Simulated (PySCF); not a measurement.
# C6H4INO2: the cost of one run

Computed with PySCF 2.14.0 and routines of our own; the level stands in each step. Atoms count from 0.

## 1. The system as given

14 atoms, charge 0, multiplicity 1; geometry from: GFN2-xTB.

## 2. Optimising the geometry at PBE0-D3(BJ)/def2-SVP

What the job is given:

```
{"job": {"xc": "PBE0", "basis": "def2-SVP", "d3": "d3bj", "grid": 1, "maxiter": 30, "shake": 0.01, "kind": "geom"}, "charge": 0, "multiplicity": 1}
O      3.022590     0.304980     0.469900
N      2.240470    -0.434730    -0.095410
O      2.562280    -1.433580    -0.695550
C      0.864560    -0.146370    -0.041890
C     -0.026230    -1.249250    -0.163380
C     -1.394310    -1.067190    -0.088060
C     -1.900390     0.201710     0.079570
C     -1.051050     1.300950     0.167090
C      0.310470     1.138080     0.143940
I      1.496700     2.863490     0.239150
H      0.407380    -2.222620    -0.278030
H     -2.040190    -1.923760    -0.156100
H     -3.005640     0.363320     0.121630
H     -1.493790     2.289890     0.289390
```

On the command line:

```console
$ OMP_NUM_THREADS=1 python heavy_run.py task.json out
```

This one command runs all jobs of the session in turn.

Q: Estimate the wall time and peak memory of this first job on 1 thread of Arm Neoverse V2, shared host.

About 2.7 min, with a peak of 0.73 GiB.
